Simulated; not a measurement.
**PaSi3 (AuCu3 type): from the first guess to the electronic structure**

What volume does PaSi3 (AuCu3 type) take, and is it a metal or an insulator at this level? The pressure is brought towards zero step by step, and the electronic structure follows. The cell was built by placing the elements on the sites of a structure type; the runs don't test whether it is the stable form.

Program: an electronic-structure code. Level of theory: DFT PBEsol, scalar-relativistic, plane waves, PAW. These are calculated values, not measurements.

### Step 1. Starting point

It takes space group Pm-3m (No. 221, cubic). The conventional cell has a = 4.445 Å, b = 4.445 Å, c = 4.445 Å, α = 90.00°, β = 90.00°, γ = 90.00°. Pa (site symmetry m-3m) has 12 Si at 3.14 Å as nearest neighbours. Si (site symmetry 4/mmm) is surrounded by 4 Pa at 3.14 Å and 8 Si at 3.14 Å.

Coordinates:

```cif
data_structure
_symmetry_space_group_name_H-M 'P 1'
_symmetry_Int_Tables_number 1
_cell_length_a 4.4447
_cell_length_b 4.4447
_cell_length_c 4.4447
_cell_angle_alpha 90.000
_cell_angle_beta 90.000
_cell_angle_gamma 90.000
_cell_volume 87.81
loop_
_atom_site_label
_atom_site_type_symbol
_atom_site_fract_x
_atom_site_fract_y
_atom_site_fract_z
_atom_site_occupancy
Pa1 Pa 0.00000 0.00000 0.00000 1
Si1 Si 0.00000 0.50000 0.50000 1
Si2 Si 0.50000 0.50000 0.00000 1
Si3 Si 0.50000 0.00000 0.50000 1
```

The moments start at Pa 2.00 μB.

### Step 2. At the starting volume (PBEsol, 4×4×4 mesh)

The input, input.yaml:

```yaml
crystal:
  lattice:
    - [4.4447229456, 0.0, 0.0]
    - [0.0, 4.4447229456, 0.0]
    - [0.0, 0.0, 4.4447229456]
  atoms:
    - { symbol: Pa, position: [0.0, 0.0, 0.0], spin: 2.0 }
    - { symbol: Si, position: [0.0, 0.5, 0.5] }
    - { symbol: Si, position: [0.5, 0.5, 0.0] }
    - { symbol: Si, position: [0.5, 0.0, 0.5] }
basis:
  ecutwfc: 420
  ecutrho_ratio: 4
kpoints:
  mp_grid: { grid: [4, 4, 4] }
hamiltonian:
  xc: pbesol
scf:
  occupations: { method: gaussian, width: 0.05 }
output:
  forces: true
  stress: true
  eigenvalues: true
  populations: true
magnetization:
  spin_polarized: true
```

The run is started by

```sh
dft run input.yaml --threads 4 --pin off --max-ram 4096MiB --backend cpu --events-out ev --progress --plain --runs-dir out
```

Log (excerpt; [...] marks lines left out):

```text
Warning: RAYON_NUM_THREADS=4 ignored (pool sized by the plan → 4); use --threads N
Pa: projections on atomic orbitals take those of the free atom [Xe 4f14 5d10] 5f2 6s2 6p6 6d1 7s2, of charge +0.00 (hamiltonian.pseudopotentials.projection_atoms); the dataset's partial waves leave at most 6.5e-5 of an orbital's norm unspanned inside its sphere
band count auto-derived: 22 (N_el = 25.0; filled up to band 13; 18 by the electrons, moments and atoms)
[...]
Pseudopotentials: kind: paw
Pseudopotential: Pa, paw, valence charge 13, recommended cutoff 420 eV (normal), Pa.paw
Pseudopotential: Si, paw, valence charge 4, recommended cutoff 420 eV (normal), Si.paw
Functional definition: PBEsol
[...]
Crystal: 4 atoms, lattice volume = 87.808 Å³
[...]
WARN: the starting moments were not kept: the SCF closed with an absolute magnetisation of 2.8e-5 μB, where they sum to 2 μB in size (1 site). That is at most 0.1 of that sum. Measured as dr2_m measures the in/out step, that magnetisation stands 2.9e-10 eV from none, at or under the [...]
Free energy (F): -15331.821782 eV
[...]
E sigma→0 (E₀):  -15331.819301 eV
Entropy (-TS):   -0.004962 eV (-1.240 meV/atom)
Fermi energy:    10.304498 eV
[...]
--- Forces (eV/Å), atoms counted from 1 ---
  atom   1  Pa     0.00000000     0.00000000    -0.00000000
  atom   2  Si     0.00000000     0.00000000     0.00000000
  atom   3  Si     0.00000000    -0.00000000     0.00000000
  atom   4  Si     0.00000000    -0.00000000    -0.00000000
[...]
--- Stress (GPa, compression-positive) ---
      -19.555047       0.000000      -0.000000
        0.000000     -19.555047       0.000000
        0.000000       0.000000     -19.555047
  P = ⅓ Tr σ = -19.5550 GPa (-195.550 kbar)
--- Band table (eV; the first three rows and the last of 20) ---
[... band rows left out ...]
[...]
--- Löwdin populations: 4 sites ---
  site symbol       q [e]    m [muB]
     0     Pa     13.3811     0.0000
     1     Si      3.8303    -0.0000
     2     Si      3.8303    -0.0000
     3     Si      3.8303    -0.0000
  spilling = 0.005125 (of n_electrons = 25.000000)
```

It took 2 s on 4 threads of Arm Neoverse V2, shared host; peak memory 0.4 GiB.

This gives: volume 21.952 Å³/atom, pressure -19.56 GPa, a metal on this mesh, no moment left.

### Step 3. Volume 20.854 Å³/atom (PBEsol, 4×4×4 mesh)

input.yaml: that of step 2 with these lines changed.

```diff
@@ -2,7 +2,7 @@
   lattice:
-    - [4.4447229456, 0.0, 0.0]
-    - [0.0, 4.4447229456, 0.0]
-    - [0.0, 0.0, 4.4447229456]
+    - [4.3693741021, 0.0, 0.0]
+    - [0.0, 4.3693741021, 0.0]
+    - [0.0, 0.0, 4.3693741021]
   atoms:
-    - { symbol: Pa, position: [0.0, 0.0, 0.0], spin: 2.0 }
+    - { symbol: Pa, position: [0.0, 0.0, 0.0], spin: 0.05 }
     - { symbol: Si, position: [0.0, 0.5, 0.5] }
```

The run is started by

```sh
dft run input.yaml --threads 4 --pin off --max-ram 4096MiB --backend cpu --events-out ev --progress --plain --runs-dir out
```

Log (excerpt; [...] marks lines left out):

```text
Warning: where an SCF of this run starts from atoms to list the orders of its open shells, Pa (site 0, from 0) starts with 1.24 μB on its 5f shell, in the place of the 0.05 μB that the deck gives it: an open f shell starts with all that it can hold by Hund's first rule. To start from [...]
Warning: RAYON_NUM_THREADS=4 ignored (pool sized by the plan → 4); use --threads N
Pa: projections on atomic orbitals take those of the free atom [Xe 4f14 5d10] 5f2 6s2 6p6 6d1 7s2, of charge +0.00 (hamiltonian.pseudopotentials.projection_atoms); the dataset's partial waves leave at most 6.5e-5 of an orbital's norm unspanned inside its sphere
band count auto-derived: 22 (N_el = 25.0; filled up to band 13; 17 by the electrons, moments and atoms)
[...]
WARN: the starting moments were not kept: the SCF closed with an absolute magnetisation of 1.2e-5 μB, where they sum to 0.05 μB in size (1 site). That is at most 0.1 of that sum. Measured as dr2_m measures the in/out step, that magnetisation stands 3.2e-11 eV from none, at or under the [...]
--- Forces (eV/Å), atoms counted from 1 ---
  atom   1  Pa    -0.00000000     0.00000000     0.00000000
  atom   2  Si     0.00000000     0.00000000     0.00000000
  atom   3  Si    -0.00000000    -0.00000000     0.00000000
  atom   4  Si    -0.00000000    -0.00000000     0.00000000
[...]
--- Stress (GPa, compression-positive) ---
      -17.527627      -0.000000       0.000000
        0.000000     -17.527627       0.000000
        0.000000       0.000000     -17.527627
  P = ⅓ Tr σ = -17.5276 GPa (-175.276 kbar)
--- Band table (eV; the first three rows and the last of 20) ---
[... band rows left out ...]
[...]
--- Löwdin populations: 4 sites ---
  site symbol       q [e]    m [muB]
     0     Pa     13.4754    -0.0000
     1     Si      3.7958    -0.0000
     2     Si      3.7958    -0.0000
     3     Si      3.7958    -0.0000
  spilling = 0.005491 (of n_electrons = 25.000000)
```

Wall time 1.5 s (4 threads of Arm Neoverse V2, shared host); peak memory 0.4 GiB.

Result: volume 20.854 Å³/atom, pressure -17.53 GPa, no gap, no moment left.

### Step 4. Stepping to 19.812 Å³/atom (PBEsol, 4×4×4 mesh)

input.yaml: that of step 3 with these lines changed.

```diff
@@ -2,5 +2,5 @@
   lattice:
-    - [4.3693741021, 0.0, 0.0]
-    - [0.0, 4.3693741021, 0.0]
-    - [0.0, 0.0, 4.3693741021]
+    - [4.2953026044, 0.0, 0.0]
+    - [0.0, 4.2953026044, 0.0]
+    - [0.0, 0.0, 4.2953026044]
   atoms:
```

The run is started by

```sh
dft run input.yaml --threads 4 --pin off --max-ram 4096MiB --backend cpu --events-out ev --progress --plain --runs-dir out
```

Log (excerpt; [...] marks lines left out):

```text
Warning: where an SCF of this run starts from atoms to list the orders of its open shells, Pa (site 0, from 0) starts with 1.24 μB on its 5f shell, in the place of the 0.05 μB that the deck gives it: an open f shell starts with all that it can hold by Hund's first rule. To start from [...]
Warning: RAYON_NUM_THREADS=4 ignored (pool sized by the plan → 4); use --threads N
Pa: projections on atomic orbitals take those of the free atom [Xe 4f14 5d10] 5f2 6s2 6p6 6d1 7s2, of charge +0.00 (hamiltonian.pseudopotentials.projection_atoms); the dataset's partial waves leave at most 6.5e-5 of an orbital's norm unspanned inside its sphere
band count auto-derived: 22 (N_el = 25.0; filled up to band 13; 17 by the electrons, moments and atoms)
[...]
WARN: the starting moments were not kept: the SCF closed with an absolute magnetisation of 8.8e-6 μB, where they sum to 0.05 μB in size (1 site). That is at most 0.1 of that sum. Measured as dr2_m measures the in/out step, that magnetisation stands 1.2e-11 eV from none, at or under the [...]
--- Forces (eV/Å), atoms counted from 1 ---
  atom   1  Pa    -0.00000000     0.00000000     0.00000000
  atom   2  Si     0.00000000     0.00000000     0.00000000
  atom   3  Si    -0.00000000    -0.00000000     0.00000000
  atom   4  Si    -0.00000000    -0.00000000     0.00000000
[...]
--- Stress (GPa, compression-positive) ---
      -14.710514       0.000000       0.000000
       -0.000000     -14.710514       0.000000
        0.000000       0.000000     -14.710514
  P = ⅓ Tr σ = -14.7105 GPa (-147.105 kbar)
--- Band table (eV; the first three rows and the last of 20) ---
[... band rows left out ...]
[...]
--- Löwdin populations: 4 sites ---
  site symbol       q [e]    m [muB]
     0     Pa     13.5726    -0.0000
     1     Si      3.7601    -0.0000
     2     Si      3.7601    -0.0000
     3     Si      3.7601    -0.0000
  spilling = 0.005881 (of n_electrons = 25.000000)
```

Wall time 1.4 s (4 threads of Arm Neoverse V2, shared host); peak memory 0.4 GiB.

This gives: volume 19.812 Å³/atom, pressure -14.71 GPa, metallic, no moment left.

### Step 5. Next volume: 18.821 Å³/atom (PBEsol, 4×4×4 mesh)

input.yaml: that of step 4 with these lines changed.

```diff
@@ -2,5 +2,5 @@
   lattice:
-    - [4.2953026044, 0.0, 0.0]
-    - [0.0, 4.2953026044, 0.0]
-    - [0.0, 0.0, 4.2953026044]
+    - [4.2224867984, 0.0, 0.0]
+    - [0.0, 4.2224867984, 0.0]
+    - [0.0, 0.0, 4.2224867984]
   atoms:
```

The run is started by

```sh
dft run input.yaml --threads 4 --pin off --max-ram 4096MiB --backend cpu --events-out ev --progress --plain --runs-dir out
```

Log (excerpt; [...] marks lines left out):

```text
Warning: where an SCF of this run starts from atoms to list the orders of its open shells, Pa (site 0, from 0) starts with 1.24 μB on its 5f shell, in the place of the 0.05 μB that the deck gives it: an open f shell starts with all that it can hold by Hund's first rule. To start from [...]
Warning: RAYON_NUM_THREADS=4 ignored (pool sized by the plan → 4); use --threads N
Pa: projections on atomic orbitals take those of the free atom [Xe 4f14 5d10] 5f2 6s2 6p6 6d1 7s2, of charge +0.00 (hamiltonian.pseudopotentials.projection_atoms); the dataset's partial waves leave at most 6.5e-5 of an orbital's norm unspanned inside its sphere
band count auto-derived: 22 (N_el = 25.0; filled up to band 13; 17 by the electrons, moments and atoms)
[...]
WARN: the starting moments were not kept: the SCF closed with an absolute magnetisation of 4.4e-6 μB, where they sum to 0.05 μB in size (1 site). That is at most 0.1 of that sum. Measured as dr2_m measures the in/out step, that magnetisation stands 2.5e-12 eV from none, at or under the [...]
--- Forces (eV/Å), atoms counted from 1 ---
  atom   1  Pa    -0.00000000     0.00000000     0.00000000
  atom   2  Si     0.00000000    -0.00000000    -0.00000000
  atom   3  Si     0.00000000    -0.00000000     0.00000000
  atom   4  Si     0.00000000    -0.00000000     0.00000000
[...]
--- Stress (GPa, compression-positive) ---
      -10.898445       0.000000      -0.000000
        0.000000     -10.898445       0.000000
       -0.000000       0.000000     -10.898445
  P = ⅓ Tr σ = -10.8984 GPa (-108.984 kbar)
--- Band table (eV; the first three rows and the last of 20) ---
[... band rows left out ...]
[...]
--- Löwdin populations: 4 sites ---
  site symbol       q [e]    m [muB]
     0     Pa     13.6720    -0.0000
     1     Si      3.7238    -0.0000
     2     Si      3.7238    -0.0000
     3     Si      3.7238    -0.0000
  spilling = 0.006268 (of n_electrons = 25.000000)
```

It took 1.4 s on 4 threads of Arm Neoverse V2, shared host; peak memory 0.4 GiB.

In short: volume 18.821 Å³/atom, pressure -10.90 GPa, metallic, no moment left.

### Step 6. Next volume: 17.880 Å³/atom (PBEsol, 4×4×4 mesh)

input.yaml: that of step 5 with these lines changed.

```diff
@@ -2,5 +2,5 @@
   lattice:
-    - [4.2224867984, 0.0, 0.0]
-    - [0.0, 4.2224867984, 0.0]
-    - [0.0, 0.0, 4.2224867984]
+    - [4.150905397, 0.0, 0.0]
+    - [0.0, 4.150905397, 0.0]
+    - [0.0, 0.0, 4.150905397]
   atoms:
```

The run is started by

```sh
dft run input.yaml --threads 4 --pin off --max-ram 4096MiB --backend cpu --events-out ev --progress --plain --runs-dir out
```

Log (excerpt; [...] marks lines left out):

```text
Warning: where an SCF of this run starts from atoms to list the orders of its open shells, Pa (site 0, from 0) starts with 1.24 μB on its 5f shell, in the place of the 0.05 μB that the deck gives it: an open f shell starts with all that it can hold by Hund's first rule. To start from [...]
Warning: RAYON_NUM_THREADS=4 ignored (pool sized by the plan → 4); use --threads N
Pa: projections on atomic orbitals take those of the free atom [Xe 4f14 5d10] 5f2 6s2 6p6 6d1 7s2, of charge +0.00 (hamiltonian.pseudopotentials.projection_atoms); the dataset's partial waves leave at most 6.5e-5 of an orbital's norm unspanned inside its sphere
band count auto-derived: 22 (N_el = 25.0; filled up to band 13; 17 by the electrons, moments and atoms)
[...]
WARN: the starting moments were not kept: the SCF closed with an absolute magnetisation of 6.3e-6 μB, where they sum to 0.05 μB in size (1 site). That is at most 0.1 of that sum. Measured as dr2_m measures the in/out step, that magnetisation stands 4.4e-12 eV from none, at or under the [...]
--- Forces (eV/Å), atoms counted from 1 ---
  atom   1  Pa    -0.00000000     0.00000000     0.00000000
  atom   2  Si     0.00000000     0.00000000    -0.00000000
  atom   3  Si    -0.00000000    -0.00000000    -0.00000000
  atom   4  Si     0.00000000    -0.00000000     0.00000000
[...]
--- Stress (GPa, compression-positive) ---
       -5.972450       0.000000       0.000000
       -0.000000      -5.972450       0.000000
        0.000000       0.000000      -5.972450
  P = ⅓ Tr σ = -5.9725 GPa (-59.725 kbar)
--- Band table (eV; the first three rows and the last of 20) ---
[... band rows left out ...]
[...]
--- Löwdin populations: 4 sites ---
  site symbol       q [e]    m [muB]
     0     Pa     13.7748    -0.0000
     1     Si      3.6860    -0.0000
     2     Si      3.6860    -0.0000
     3     Si      3.6860    -0.0000
  spilling = 0.006682 (of n_electrons = 25.000000)
```

Wall time 1.5 s (4 threads of Arm Neoverse V2, shared host); peak memory 0.39 GiB.

In short: volume 17.880 Å³/atom, pressure -5.97 GPa, no gap, no moment left.

### Step 7. Volume 17.015 Å³/atom (PBEsol, 4×4×4 mesh)

input.yaml: that of step 6 with these lines changed.

```diff
@@ -2,5 +2,5 @@
   lattice:
-    - [4.150905397, 0.0, 0.0]
-    - [0.0, 4.150905397, 0.0]
-    - [0.0, 0.0, 4.150905397]
+    - [4.0828815683, 0.0, 0.0]
+    - [0.0, 4.0828815683, 0.0]
+    - [0.0, 0.0, 4.0828815683]
   atoms:
```

The run is started by

```sh
dft run input.yaml --threads 4 --pin off --max-ram 4096MiB --backend cpu --events-out ev --progress --plain --runs-dir out
```

Log (excerpt; [...] marks lines left out):

```text
Warning: where an SCF of this run starts from atoms to list the orders of its open shells, Pa (site 0, from 0) starts with 1.24 μB on its 5f shell, in the place of the 0.05 μB that the deck gives it: an open f shell starts with all that it can hold by Hund's first rule. To start from [...]
Warning: RAYON_NUM_THREADS=4 ignored (pool sized by the plan → 4); use --threads N
Pa: projections on atomic orbitals take those of the free atom [Xe 4f14 5d10] 5f2 6s2 6p6 6d1 7s2, of charge +0.00 (hamiltonian.pseudopotentials.projection_atoms); the dataset's partial waves leave at most 6.5e-5 of an orbital's norm unspanned inside its sphere
band count auto-derived: 22 (N_el = 25.0; filled up to band 13; 17 by the electrons, moments and atoms)
[...]
WARN: the starting moments were not kept: the SCF closed with an absolute magnetisation of 8.7e-6 μB, where they sum to 0.05 μB in size (1 site). That is at most 0.1 of that sum. Measured as dr2_m measures the in/out step, that magnetisation stands 7.0e-12 eV from none, at or under the [...]
--- Forces (eV/Å), atoms counted from 1 ---
  atom   1  Pa    -0.00000000     0.00000000    -0.00000000
  atom   2  Si     0.00000000    -0.00000000     0.00000000
  atom   3  Si     0.00000000     0.00000000     0.00000000
  atom   4  Si    -0.00000000    -0.00000000     0.00000000
[...]
--- Stress (GPa, compression-positive) ---
        0.014361      -0.000000       0.000000
       -0.000000       0.014361       0.000000
        0.000000       0.000000       0.014361
  P = ⅓ Tr σ = 0.0144 GPa (0.144 kbar)
--- Band table (eV; the first three rows and the last of 20) ---
[... band rows left out ...]
[...]
--- Löwdin populations: 4 sites ---
  site symbol       q [e]    m [muB]
     0     Pa     13.8773    -0.0000
     1     Si      3.6483    -0.0000
     2     Si      3.6483    -0.0000
     3     Si      3.6483    -0.0000
  spilling = 0.007113 (of n_electrons = 25.000000)
```

It took 1.4 s on 4 threads of Arm Neoverse V2, shared host; peak memory 0.39 GiB.

Read off: volume 17.015 Å³/atom, pressure 0.01 GPa, a metal on this mesh, no moment left.

### Step 8. The same volume on a finer mesh

input.yaml: that of step 7 with these lines changed.

```diff
@@ -14,3 +14,3 @@
 kpoints:
-  mp_grid: { grid: [4, 4, 4] }
+  mp_grid: { grid: [8, 8, 8] }
 hamiltonian:
@@ -19,2 +19,3 @@
   occupations: { method: gaussian, width: 0.05 }
+  lower_state_search: "off"
 output:
@@ -26 +27,7 @@
   spin_polarized: true
+checkpoint:
+  read: start.run
+  write: ck
+  compress: false
+  write_wavefunctions: false
+  write_every: 100000
```

It reads its starting density from start.run, saved by an earlier run on this cell.

The run is started by

```sh
dft run input.yaml --threads 4 --pin off --max-ram 4096MiB --backend cpu --events-out ev --progress --plain --runs-dir out
```

Log (excerpt; [...] marks lines left out):

```text
Warning: RAYON_NUM_THREADS=4 ignored (pool sized by the plan → 4); use --threads N
Pa: projections on atomic orbitals take those of the free atom [Xe 4f14 5d10] 5f2 6s2 6p6 6d1 7s2, of charge +0.00 (hamiltonian.pseudopotentials.projection_atoms); the dataset's partial waves leave at most 6.5e-5 of an orbital's norm unspanned inside its sphere
band count auto-derived: 22 (N_el = 25.0; filled up to band 13; 17 by the electrons, moments and atoms)
[...]
Pseudopotentials: kind: paw
Pseudopotential: Pa, paw, valence charge 13, recommended cutoff 420 eV (normal), Pa.paw
[...]
WARN: the starting moments were not kept: the SCF closed with an absolute magnetisation of 6.2e-8 μB, where they sum to 0.05 μB in size (1 site). That is at most 0.1 of that sum. Measured as dr2_m measures the in/out step, that magnetisation stands 4.3e-16 eV from none, at or under the [...]
  atom   3  Si     0.00000000    -0.00000000     0.00000000
  atom   4  Si     0.00000000     0.00000000    -0.00000000
[...]
--- Stress (GPa, compression-positive) ---
       -0.778493       0.000000       0.000000
       -0.000000      -0.778493      -0.000000
        0.000000       0.000000      -0.778493
  P = ⅓ Tr σ = -0.7785 GPa (-7.785 kbar)
--- Band table (eV; the first three rows and the last of 70) ---
[... band rows left out ...]
[...]
--- Löwdin populations: 4 sites ---
  site symbol       q [e]    m [muB]
     0     Pa     13.9031    -0.0000
     1     Si      3.6394     0.0000
     2     Si      3.6394     0.0000
     3     Si      3.6394     0.0000
  spilling = 0.007146 (of n_electrons = 25.000000)
```

Wall time 2.1 s (4 threads of Arm Neoverse V2, shared host); peak memory 0.42 GiB.

Result: volume 17.015 Å³/atom, pressure -0.78 GPa, a metal on this mesh, no moment left.

(Part 1 of 2 ends here.)
